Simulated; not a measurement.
# AlAu: a trial structure relaxed, part 2 of 3

Where does this trial cell of AlAu go when cell and atoms are let free?

DFT PBE, scalar-relativistic, plane waves, PAW. Earlier steps stand in the parts before.

## (3) A loose first relaxation

input.yaml reads:

```yaml
crystal:
  lattice:
    - [0.0, 3.96040831, 3.96040831]
    - [3.96040831, 0.0, 3.96040831]
    - [3.96040831, 3.96040831, 0.0]
  atoms:
    - { symbol: Al, position: [0.75, 0.75, 0.75] }
    - { symbol: Al, position: [0.5, 0.5, 0.5] }
    - { symbol: Au, position: [0.25, 0.25, 0.25] }
    - { symbol: Au, position: [0.0, 0.0, 0.0] }
basis:
  ecutwfc: 420
kpoints:
  mp_grid: { grid: [4, 4, 4] }
hamiltonian:
  xc: pbe
scf:
  occupations: { method: gaussian, width: 0.1 }
  lower_state_search: "off"
output:
  forces: true
  stress: true
  eigenvalues: true
relax:
  adjacent_minimum: "off"
  f_tol: 0.04
  max_steps: 70
  cell: { stress_tol: 0.4 }
```

On the command line:

```sh
$ dft run input.yaml --threads 1 --pin off --max-ram 2048MiB --backend cpu --events-out ev --progress --plain --runs-dir out
```

The program printed:

```text
Warning: RAYON_NUM_THREADS=1 ignored (pool sized by the plan → 1); use --threads N
Engine: dft, x86_64-unknown-linux-gnu
Pseudopotentials: kind: paw
Pseudopotential: Al, paw, valence charge 3, recommended cutoff 420 eV (normal), Al.paw
Pseudopotential: Au, paw, valence charge 19, recommended cutoff 420 eV (normal), Au.paw
Functional definition: PBE
  parameter kappa = 0.804
  parameter beta = 0.06672455060314922
  exchange = pbe_x(kappa = kappa, mu = beta*pi^2/3)
  correlation = pbe_c(beta = beta)
Crystal: 4 atoms, lattice volume = 124.237 Å³
Basis set: ecut = 420 eV, 2421 PW (Γ), exchange–correlation on 80×80×80 points (8 copies of the dense FFT grid, shifted against one another)
Bands: 27, of which v1, the nominal top of the filled ones, is band 22 counted from 1 (21 counted from 0)
Symmetry: 48 space group operations
Space group: Fd-3m (ITA 227), of the structure as read, at distance tolerance 5.0e-5 Å
k-points: 8 of 64
Non-local potential: Al, projectors of the file, l = 0: 2, l = 1: 2, l = 2: 1
Non-local potential: Au, projectors of the file, l = 0: 3, l = 1: 2, l = 2: 2, l = 3: 1
PAW form: soft (Blöchl's): semilocal exchange-correlation on the pseudo side does not see the compensation charge
PAW one-centre angular grid: Al, 110 points (default); XC on 64 Gauss nodes
PAW one-centre angular grid: Au, 590 points (default); XC on 64 Gauss nodes
Initial density: superposition of atomic densities (neutral atoms: chi_scale 0, normalization atom), corrected by the library's trained network
Initial wavefunctions: pseudopotential atomic-orbital guess
Functional: x = pbe(κ = 0.804, μ = 0.2195149727645171), c = pbe(β = 0.06672455060314922)
SCF iter   1: F=—  HF=-27370.159251 eV  |F-HF|=—  |Δ(HF+E_count)|=         —  Δρ=1.57e-3  dr2=5.69e-3  ethr=1.77e-3  ⟨swp⟩=6.0  Hψ=846  notcnv=0
preconditioner: auto → Resta (q_TF=auto, 2.295 Å⁻¹)  ε∞=13.2  [insulator: Δε(μ)=0.168 eV  Ē_g=5.052 eV  σ=0.100 eV  W_gap=0.53  n_scr=26 (ndim 8)  ℏωp=17.6 eV  f_vac=0.000  D(μ)=4.30/eV (n_scr^D=26)  ε∞_Penn≈13.2]
SCF iter   2: F=—  HF=-27370.162184 eV  |F-HF|=—  |Δ(HF+E_count)|=   2.93e-3  Δρ=9.81e-4  dr2=1.92e-3  ethr=1.29e-5  ⟨swp⟩=2.1  Hψ=377  notcnv=0
SCF iter   3: F=—  HF=-27370.162456 eV  |F-HF|=—  |Δ(HF+E_count)|=   2.72e-4  Δρ=2.92e-4  dr2=2.00e-4  ethr=4.35e-6  ⟨swp⟩=2.1  Hψ=298  notcnv=0
SCF iter   4: F=—  HF=-27370.162452 eV  |F-HF|=—  |Δ(HF+E_count)|=   3.87e-6  Δρ=7.96e-5  dr2=9.06e-6  ethr=4.55e-7  ⟨swp⟩=2.4  Hψ=312  notcnv=0
SCF iter   5: F=—  HF=-27370.162444 eV  |F-HF|=—  |Δ(HF+E_count)|=   8.90e-6  Δρ=2.87e-5  dr2=8.71e-7  ethr=2.06e-8  ⟨swp⟩=2.0  Hψ=321  notcnv=0
SCF iter   6: F=-27370.162444 eV  HF=-27370.162444 eV  |F-HF|=4.77e-9  |Δ(HF+E_count)|=   3.16e-7  Δρ=5.46e-6  dr2=4.63e-8  ethr=2.27e-10  ⟨swp⟩=7.4  Hψ=948  notcnv=0
SCF 1 converged in 6 iterations: F = -27370.162444 eV  dr2 = 4.63e-8
relax step   1: F+E_penalty+E_count = -27370.16244383 eV  Δ(F+E_penalty+E_count) = +0.000e0 eV  max|allowed force component| = 2.371e-17 eV/Å  Δτ_max = 0.0000 Å  P = -10.252 GPa  Ω = 124.237 Å³  (6 SCF iters, dr2 threshold 1.00e-7 eV, accepted)
Crystal: 4 atoms, lattice volume = 106.938 Å³
Basis set: ecut = 420 eV, 2085 PW (Γ), exchange–correlation on 80×80×80 points (8 copies of the dense FFT grid, shifted against one another)
Initial density: handed on by an earlier stage of this run
Initial wavefunctions: those handed on with the density
iter 1 solved again at ethr=1.06e-3 eV; its pass at ethr=3.10e-3 eV (dr2=4.66e-1 eV) is discarded
SCF iter   1: F=—  HF=-27371.446277 eV  |F-HF|=—  |Δ(HF+E_count)|=         —  Δρ=1.36e-2  dr2=4.79e-1  ethr=1.06e-3  ⟨swp⟩=1.0  Hψ=1101  notcnv=0
preconditioner: auto → Kerker (q_TF=auto, 2.353 Å⁻¹)  [metal: Δε(μ)=0.024 eV  Ē_g=5.288 eV  σ=0.100 eV  W_gap=0.13  n_scr=14 (ndim 8)  ℏωp=19.0 eV  f_vac=0.000  D(μ)=4.03/eV (n_scr^D=26)]
SCF iter   2: F=—  HF=-27371.356762 eV  |F-HF|=—  |Δ(HF+E_count)|=   8.95e-2  Δρ=4.97e-3  dr2=5.30e-2  ethr=1.06e-3  ⟨swp⟩=2.5  Hψ=336  notcnv=0
preconditioner: auto → none  [insulator: Δε(μ)=0.105 eV  Ē_g=5.466 eV  σ=0.100 eV  W_gap=0.50  n_scr=14 (ndim 8)  ℏωp=19.0 eV  f_vac=0.000  D(μ)=4.05/eV (n_scr^D=26)  ε∞_Penn≈13.1]
SCF iter   3: F=—  HF=-27371.343681 eV  |F-HF|=—  |Δ(HF+E_count)|=   1.31e-2  Δρ=1.16e-3  dr2=2.34e-3  ethr=1.20e-4  ⟨swp⟩=1.1  Hψ=294  notcnv=0
SCF iter   4: F=—  HF=-27371.343750 eV  |F-HF|=—  |Δ(HF+E_count)|=   6.92e-5  Δρ=2.89e-4  dr2=7.27e-5  ethr=5.32e-6  ⟨swp⟩=2.0  Hψ=299  notcnv=0
SCF iter   5: F=—  HF=-27371.343806 eV  |F-HF|=—  |Δ(HF+E_count)|=   5.59e-5  Δρ=1.79e-5  dr2=4.44e-7  ethr=1.65e-7  ⟨swp⟩=2.0  Hψ=374  notcnv=0
SCF iter   6: F=-27371.343806 eV  HF=-27371.343806 eV  |F-HF|=4.73e-9  |Δ(HF+E_count)|=   1.32e-8  Δρ=3.36e-6  dr2=1.45e-8  ethr=9.09e-10  ⟨swp⟩=7.9  Hψ=970  notcnv=0
SCF 2 converged in 6 iterations: F = -27371.343806 eV  dr2 = 1.45e-8
relax step   2: F+E_penalty+E_count = -27371.34380579 eV  Δ(F+E_penalty+E_count) = -1.181e0 eV  max|allowed force component| = 1.330e-17 eV/Å  Δτ_max = 0.0000 Å  P = -11.849 GPa  Ω = 106.938 Å³  energy of the carried Pulay correction = +2.623e-3 eV  (6 SCF iters, dr2 threshold 4.00e-7 eV, accepted)
Crystal: 4 atoms, lattice volume = 91.325 Å³
Basis set: ecut = 420 eV, 1807 PW (Γ), exchange–correlation on 80×80×80 points (8 copies of the dense FFT grid, shifted against one another)
iter 1 solved again at ethr=1.20e-3 eV; its pass at ethr=3.10e-3 eV (dr2=5.28e-1 eV) is discarded
SCF iter   1: F=—  HF=-27372.654110 eV  |F-HF|=—  |Δ(HF+E_count)|=         —  Δρ=1.65e-2  dr2=5.41e-1  ethr=1.20e-3  ⟨swp⟩=1.0  Hψ=1105  notcnv=0
preconditioner: auto → none  [insulator: Δε(μ)=0.145 eV  Ē_g=6.041 eV  σ=0.100 eV  W_gap=0.67  n_scr=14 (ndim 8)  ℏωp=20.6 eV  f_vac=0.000  D(μ)=4.36/eV (n_scr^D=50)  ε∞_Penn≈12.6]
SCF iter   2: F=—  HF=-27372.537300 eV  |F-HF|=—  |Δ(HF+E_count)|=   1.17e-1  Δρ=4.36e-3  dr2=2.41e-2  ethr=1.20e-3  ⟨swp⟩=2.2  Hψ=337  notcnv=0
SCF iter   3: F=—  HF=-27372.531728 eV  |F-HF|=—  |Δ(HF+E_count)|=   5.57e-3  Δρ=1.12e-3  dr2=1.34e-3  ethr=5.48e-5  ⟨swp⟩=1.2  Hψ=297  notcnv=0
SCF iter   4: F=—  HF=-27372.531564 eV  |F-HF|=—  |Δ(HF+E_count)|=   1.63e-4  Δρ=2.35e-4  dr2=3.65e-5  ethr=3.04e-6  ⟨swp⟩=2.1  Hψ=296  notcnv=0
SCF iter   5: F=—  HF=-27372.531582 eV  |F-HF|=—  |Δ(HF+E_count)|=   1.79e-5  Δρ=2.73e-5  dr2=2.34e-7  ethr=8.30e-8  ⟨swp⟩=2.1  Hψ=358  notcnv=0
SCF iter   6: F=-27372.531582 eV  HF=-27372.531582 eV  |F-HF|=7.06e-9  |Δ(HF+E_count)|=   6.61e-8  Δρ=3.87e-6  dr2=8.35e-9  ethr=5.32e-10  ⟨swp⟩=5.1  Hψ=1004  notcnv=0
SCF 3 converged in 6 iterations: F = -27372.531582 eV  dr2 = 8.35e-9
relax step   3: F+E_penalty+E_count = -27372.53158235 eV  Δ(F+E_penalty+E_count) = -1.188e0 eV  max|allowed force component| = 9.830e-18 eV/Å  Δτ_max = 0.0000 Å  P = -12.311 GPa  Ω = 91.325 Å³  energy of the carried Pulay correction = +5.353e-3 eV  (6 SCF iters, dr2 threshold 4.00e-7 eV, accepted)
Crystal: 4 atoms, lattice volume = 77.389 Å³
Basis set: ecut = 420 eV, 1459 PW (Γ), exchange–correlation on 80×80×80 points (8 copies of the dense FFT grid, shifted against one another)
iter 1 solved again at ethr=1.11e-3 eV; its pass at ethr=3.10e-3 eV (dr2=4.90e-1 eV) is discarded
SCF iter   1: F=—  HF=-27373.557946 eV  |F-HF|=—  |Δ(HF+E_count)|=         —  Δρ=1.81e-2  dr2=5.01e-1  ethr=1.11e-3  ⟨swp⟩=1.0  Hψ=1108  notcnv=0
preconditioner: auto → Kerker (q_TF=auto, 2.483 Å⁻¹)  [metal: Δε(μ)=0.089 eV  Ē_g=6.920 eV  σ=0.100 eV  W_gap=0.46  n_scr=14 (ndim 8)  ℏωp=22.3 eV  f_vac=0.000  D(μ)=5.08/eV (n_scr^D=58)]
SCF iter   2: F=—  HF=-27373.453720 eV  |F-HF|=—  |Δ(HF+E_count)|=   1.04e-1  Δρ=6.55e-3  dr2=5.24e-2  ethr=1.11e-3  ⟨swp⟩=2.5  Hψ=334  notcnv=0
SCF iter   3: F=—  HF=-27373.442496 eV  |F-HF|=—  |Δ(HF+E_count)|=   1.12e-2  Δρ=2.83e-3  dr2=6.08e-3  ethr=1.19e-4  ⟨swp⟩=1.0  Hψ=280  notcnv=0
SCF iter   4: F=—  HF=-27373.441491 eV  |F-HF|=—  |Δ(HF+E_count)|=   1.00e-3  Δρ=5.06e-4  dr2=1.54e-4  ethr=1.38e-5  ⟨swp⟩=2.1  Hψ=372  notcnv=0
SCF iter   5: F=—  HF=-27373.441466 eV  |F-HF|=—  |Δ(HF+E_count)|=   2.49e-5  Δρ=1.31e-4  dr2=1.28e-5  ethr=3.49e-7  ⟨swp⟩=2.4  Hψ=326  notcnv=0
SCF iter   6: F=-27373.441465 eV  HF=-27373.441465 eV  |F-HF|=1.50e-7  |Δ(HF+E_count)|=   1.67e-6  Δρ=1.59e-5  dr2=2.64e-7  ethr=9.09e-10  ⟨swp⟩=6.0  Hψ=1137  notcnv=0
SCF 4 converged in 6 iterations: F = -27373.441465 eV  dr2 = 2.64e-7
relax step   4: F+E_penalty+E_count = -27373.44146468 eV  Δ(F+E_penalty+E_count) = -9.099e-1 eV  max|allowed force component| = 3.325e-17 eV/Å  Δτ_max = 0.0000 Å  P = -6.858 GPa  Ω = 77.389 Å³  energy of the carried Pulay correction = +8.148e-3 eV  (6 SCF iters, dr2 threshold 4.00e-7 eV, accepted)
Crystal: 4 atoms, lattice volume = 65.003 Å³
Basis set: ecut = 420 eV, 1243 PW (Γ), exchange–correlation on 80×80×80 points (8 copies of the dense FFT grid, shifted against one another)
iter 1 solved again at ethr=1.69e-3 eV; its pass at ethr=3.10e-3 eV (dr2=7.44e-1 eV) is discarded
SCF iter   1: F=—  HF=-27373.632677 eV  |F-HF|=—  |Δ(HF+E_count)|=         —  Δρ=2.53e-2  dr2=7.46e-1  ethr=1.69e-3  ⟨swp⟩=1.0  Hψ=1181  notcnv=0
preconditioner: auto → none  [insulator: Δε(μ)=0.108 eV  Ē_g=7.957 eV  σ=0.100 eV  W_gap=0.53  n_scr=14 (ndim 8)  ℏωp=24.4 eV  f_vac=0.000  D(μ)=5.84/eV (n_scr^D=64)  ε∞_Penn≈10.4]
SCF iter   2: F=—  HF=-27373.463483 eV  |F-HF|=—  |Δ(HF+E_count)|=   1.69e-1  Δρ=6.62e-3  dr2=2.56e-2  ethr=1.69e-3  ⟨swp⟩=2.1  Hψ=332  notcnv=0
SCF iter   3: F=—  HF=-27373.456386 eV  |F-HF|=—  |Δ(HF+E_count)|=   7.10e-3  Δρ=1.94e-3  dr2=1.87e-3  ethr=5.81e-5  ⟨swp⟩=1.5  Hψ=313  notcnv=0
SCF iter   4: F=—  HF=-27373.456021 eV  |F-HF|=—  |Δ(HF+E_count)|=   3.65e-4  Δρ=2.97e-4  dr2=2.79e-5  ethr=4.26e-6  ⟨swp⟩=2.5  Hψ=379  notcnv=0
SCF iter   5: F=—  HF=-27373.456019 eV  |F-HF|=—  |Δ(HF+E_count)|=   1.37e-6  Δρ=3.06e-5  dr2=2.27e-7  ethr=6.33e-8  ⟨swp⟩=1.8  Hψ=291  notcnv=0
SCF iter   6: F=-27373.456020 eV  HF=-27373.456020 eV  |F-HF|=7.13e-10  |Δ(HF+E_count)|=   9.93e-8  Δρ=3.18e-6  dr2=1.65e-9  ethr=5.15e-10  ⟨swp⟩=4.4  Hψ=868  notcnv=0
SCF 5 converged in 6 iterations: F = -27373.456020 eV  dr2 = 1.65e-9
relax step   5: F+E_penalty+E_count = -27373.45601952 eV  Δ(F+E_penalty+E_count) = -1.455e-2 eV  max|allowed force component| = 3.643e-17 eV/Å  Δτ_max = 0.0000 Å  P = +8.828 GPa  Ω = 65.003 Å³  energy of the carried Pulay correction = +1.097e-2 eV  (6 SCF iters, dr2 threshold 4.00e-7 eV, accepted)
Crystal: 4 atoms, lattice volume = 70.620 Å³
Basis set: ecut = 420 eV, 1411 PW (Γ), exchange–correlation on 80×80×80 points (8 copies of the dense FFT grid, shifted against one another)
iter 1 solved again at ethr=4.65e-4 eV; its pass at ethr=3.10e-3 eV (dr2=2.05e-1 eV) is discarded
SCF iter   1: F=—  HF=-27373.648696 eV  |F-HF|=—  |Δ(HF+E_count)|=         —  Δρ=1.28e-2  dr2=2.11e-1  ethr=4.65e-4  ⟨swp⟩=1.0  Hψ=1094  notcnv=0
preconditioner: auto → none  [insulator: Δε(μ)=0.162 eV  Ē_g=7.881 eV  σ=0.100 eV  W_gap=0.75  n_scr=14 (ndim 8)  ℏωp=23.4 eV  f_vac=0.000  D(μ)=3.92/eV (n_scr^D=26)  ε∞_Penn≈9.8]
SCF iter   2: F=—  HF=-27373.596297 eV  |F-HF|=—  |Δ(HF+E_count)|=   5.24e-2  Δρ=3.62e-3  dr2=4.95e-3  ethr=4.65e-4  ⟨swp⟩=2.0  Hψ=337  notcnv=0
SCF iter   3: F=—  HF=-27373.594713 eV  |F-HF|=—  |Δ(HF+E_count)|=   1.58e-3  Δρ=1.20e-3  dr2=6.50e-4  ethr=1.13e-5  ⟨swp⟩=2.4  Hψ=450  notcnv=0
SCF iter   4: F=—  HF=-27373.594602 eV  |F-HF|=—  |Δ(HF+E_count)|=   1.10e-4  Δρ=1.95e-4  dr2=2.06e-5  ethr=1.48e-6  ⟨swp⟩=2.0  Hψ=369  notcnv=0
SCF iter   5: F=—  HF=-27373.594584 eV  |F-HF|=—  |Δ(HF+E_count)|=   1.88e-5  Δρ=1.32e-5  dr2=1.26e-7  ethr=4.69e-8  ⟨swp⟩=2.1  Hψ=312  notcnv=0
SCF iter   6: F=-27373.594584 eV  HF=-27373.594584 eV  |F-HF|=2.22e-9  |Δ(HF+E_count)|=   2.46e-9  Δρ=2.31e-6  dr2=3.64e-9  ethr=2.87e-10  ⟨swp⟩=3.5  Hψ=835  notcnv=0
SCF 6 converged in 6 iterations: F = -27373.594584 eV  dr2 = 3.64e-9
relax step   6: F+E_penalty+E_count = -27373.59458360 eV  Δ(F+E_penalty+E_count) = -1.386e-1 eV  max|allowed force component| = 4.221e-17 eV/Å  Δτ_max = 0.0000 Å  P = +0.175 GPa  Ω = 70.620 Å³  energy of the carried Pulay correction = +9.647e-3 eV  (6 SCF iters, dr2 threshold 4.00e-7 eV, accepted)
Basis set: ecut = 420 eV, 1411 PW (Γ), exchange–correlation on 64×64×64 points (8 copies of the dense FFT grid, shifted against one another)
Initial wavefunctions: pseudopotential atomic-orbital guess (no wavefunctions were taken with the density)
iter 1 solved again at ethr=6.22e-8 eV; its pass at ethr=3.10e-3 eV (dr2=2.74e-5 eV) is discarded
SCF iter   1: F=—  HF=-27373.590502 eV  |F-HF|=—  |Δ(HF+E_count)|=         —  Δρ=5.01e-4  dr2=2.31e-5  ethr=6.22e-8  ⟨swp⟩=3.0  Hψ=1379  notcnv=0
preconditioner: auto → Kerker (q_TF=auto, 2.521 Å⁻¹)  [metal: Δε(μ)=0.086 eV  Ē_g=7.707 eV  σ=0.100 eV  W_gap=0.45  n_scr=14 (ndim 8)  ℏωp=23.4 eV  f_vac=0.000  D(μ)=6.56/eV (n_scr^D=64)]
SCF iter   2: F=—  HF=-27373.590576 eV  |F-HF|=—  |Δ(HF+E_count)|=   7.44e-5  Δρ=2.60e-4  dr2=5.92e-6  ethr=5.24e-8  ⟨swp⟩=2.0  Hψ=388  notcnv=0
SCF iter   3: F=—  HF=-27373.590580 eV  |F-HF|=—  |Δ(HF+E_count)|=   3.67e-6  Δρ=3.01e-5  dr2=1.64e-7  ethr=1.34e-8  ⟨swp⟩=2.2  Hψ=345  notcnv=0
SCF iter   4: F=—  HF=-27373.590573 eV  |F-HF|=—  |Δ(HF+E_count)|=   6.62e-6  Δρ=4.58e-6  dr2=7.26e-9  ethr=3.72e-10  ⟨swp⟩=2.1  Hψ=388  notcnv=0
SCF iter   5: F=-27373.590573 eV  HF=-27373.590573 eV  |F-HF|=2.11e-10  |Δ(HF+E_count)|=   4.89e-9  Δρ=7.49e-7  dr2=4.50e-10  ethr=5.82e-12  ⟨swp⟩=4.6  Hψ=768  notcnv=0
SCF 7 converged in 5 iterations: F = -27373.590573 eV  dr2 = 4.50e-10
relax step   7: F+E_penalty+E_count = -27373.59057329 eV  Δ(F+E_penalty+E_count) = +4.010e-3 eV  max|allowed force component| = 3.238e-17 eV/Å  Δτ_max = 0.0000 Å  P = +0.150 GPa  Ω = 70.620 Å³  stress off target by 1.50e-1 GPa  SCF on the basis re-selected at this cell (its energy is not comparable with the rows above)  (5 SCF iters)
basis re-selected at this cell: Δ(F+E_penalty+E_count) = +4.010e-3 eV, ΔP = -0.026 GPa vs the last step (what re-selecting the basis moved, of the pressure what is left beyond the Pulay correction that the steps carried, after the strain that the cell walked since its last selection, with what the two solves' SCF thresholds leave and, on support functions, any second-order correction that the steps lacked; it is no measure of the basis error at this ecutwfc). The dense FFT grid was sized anew with the basis: this SCF ran on 32×32×32 points, the steps before it on 40×40×40, so part of this shift can come from that change (see relax.cell in the input reference). This SCF's stress stands 1.50e-1 GPa from its target on what of the cell is left free (relax.cell.stress_tol is 4.00e-1 GPa) and its largest allowed force component is 3.24e-17 eV/Å (relax.f_tol is 4.00e-2 eV/Å): within both
SCF converged after 5 iterations
Free energy (F): -27373.590573 eV
Harris-Foulkes:  -27373.590573 eV  (|F-HF|=2.11e-10)
Internal energy: -27373.557757 eV  (E = F + TS)
E sigma→0 (E₀):  -27373.574165 eV
Entropy (-TS):   -0.032816 eV (-8.204 meV/atom)
Fermi energy:    13.860913 eV
--- Per-component energies (eV) ---
  E_band       = -634.270573
  E_kinetic    = 1252.058012
  E_local      = -5409.627817  (includes V_loc(G=0)·N_el)
  E_nonlocal   = 166.036616
  E_hartree    = 2346.963239
  E_xc         = -535.332632
  E_vxc        = -608.218654  (∫ρ·V_xc dr)
  E_paw        = -20346.289582  (= ΣΔE_a)
  E_vpaw       = -728.449328  (= ΣTr[D̂ρ^β])
  E_aug_tail   = 0.002871  (compensation charges beyond the density's cutoff)
  E_ewald      = -4847.368463
  E_smearing   = -0.032816  (= −TS)
  E_closure    = 0.000000  (closes the sum)
  Σ components = -27373.590573   (vs F -27373.590573, Δ=0.00e0)
--- Forces (eV/Å), atoms counted from 1 ---
  atom   1  Al    -0.00000000    -0.00000000     0.00000000
  atom   2  Al     0.00000000    -0.00000000    -0.00000000
  atom   3  Au    -0.00000000     0.00000000     0.00000000
  atom   4  Au     0.00000000    -0.00000000    -0.00000000
  max |Σ_I F_I| component: 3.70e-17 eV/Å
--- Stress (GPa, compression-positive) ---
        0.149609       0.000000       0.000000
        0.000000       0.149609       0.000000
        0.000000       0.000000       0.149609
  P = ⅓ Tr σ = 0.1496 GPa (1.496 kbar)
--- Band table (eV; the first three rows and the last of 8) ---
  k-point 0: bands = ["-92.1766", "-92.1664", "-43.6421", "-43.6421", "-43.6421", "-43.5669", "-43.5669", "-43.5669", "3.3670", "8.1176", "8.1176", "8.1191", "8.1191", "8.1191", "9.0776", "9.0776", "9.0776", "10.4814", "10.4814", "14.4865", "14.8325", "15.0439", "15.0439", "15.0439", "16.8506", "16.8506", "16.8506"]
  k-point 1: bands = ["-92.1755", "-92.1675", "-43.6453", "-43.6453", "-43.6390", "-43.5702", "-43.5638", "-43.5638", "4.0834", "7.8447", "7.8447", "8.0326", "8.1555", "8.4398", "8.4398", "9.2182", "9.2182", "10.4160", "10.4160", "12.1933", "13.8940", "14.9113", "14.9113", "16.0390", "16.0390", "16.3230", "17.0449"]
  k-point 2: bands = ["-92.1740", "-92.1690", "-43.6481", "-43.6481", "-43.6355", "-43.5739", "-43.5609", "-43.5609", "5.8823", "6.0590", "7.9186", "7.9186", "8.2069", "8.2069", "8.3051", "9.7998", "9.7998", "10.1525", "10.1525", "10.3771", "13.5248", "14.7639", "14.7639", "15.2366", "15.2366", "16.1783", "20.6196"]
  k-point 7: bands = ["-92.1715", "-92.1715", "-43.6542", "-43.6542", "-43.6047", "-43.6047", "-43.5550", "-43.5550", "6.5978", "6.5978", "7.6680", "7.6680", "8.6326", "8.6326", "8.6753", "8.6753", "10.3672", "10.3672", "10.3884", "10.3884", "10.4716", "10.4716", "16.5249", "16.5249", "16.8208", "16.8208", "21.0308"]
--- Relaxed structure (6 steps of the walk, 6 accepted, 1 SCFs on fresh bases) ---
  F+E_penalty+E_count = -27373.59057329 eV   max|allowed force component| = 3.238e-17 eV/Å   (the final SCF, on the basis selected at the relaxed cell)
  cell:  # Å, volume = 70.6197 Å³
    - [1.0493279994569081e-33, 3.2806914469586554, 3.2806914469586554]
    - [3.2806914469586554, -1.730834008856693e-33, 3.2806914469586554]
    - [3.2806914469586554, 3.2806914469586554, -2.8343006932981674e-34]
  atoms:
    - { symbol: Al, position: [0.75, 0.75, 0.75] }
    - { symbol: Al, position: [0.5, 0.5, 0.5] }
    - { symbol: Au, position: [0.25, 0.25, 0.25] }
    - { symbol: Au, position: [-2.0724163722910254e-34, 2.2518883345638273e-34, 1.8930235597259518e-34] }
```

It took 13 s on 1 thread of AMD EPYC 7R43 (Zen 3), shared host; peak memory 0.43 GiB.

Step by step:

```
step  energy from step 1 (eV/cell)  largest force component (eV/Å)  pressure (GPa)  volume (Å³)
   1                        0.0000                          0.0000          -10.25       124.24
   2                       -1.1814                          0.0000          -11.85       106.94
   3                       -2.3691                          0.0000          -12.31        91.33
   4                       -3.2790                          0.0000           -6.86        77.39
   5                       -3.2936                          0.0000            8.83        65.00
   6                       -3.4321                          0.0000            0.18        70.62
   7                       -3.4281                          0.0000            0.15        70.62
```

Step 1 is the start. Step 7 repeats the geometry before it on a plane-wave basis chosen anew for that cell, so its energy need not be comparable with the rows above.

Lengths and angles in the start's conventional setting:

|  | before | after | change |
| --- | --- | --- | --- |
| a (Å) | 7.921 | 6.561 | -17.2 % |
| b (Å) | 7.921 | 6.561 | -17.2 % |
| c (Å) | 7.921 | 6.561 | -17.2 % |
| volume (Å³/atom) | 31.06 | 17.65 | -43.2 % |
| shortest distance (Å) | 3.430 | 2.841 | -17.2 % |
| space group (0.01 Å) | Fd-3m | Fd-3m | same |

The run keeps the 48 symmetry operations of the start, so it could not have lowered the symmetry.

[end of part 2 of 3]
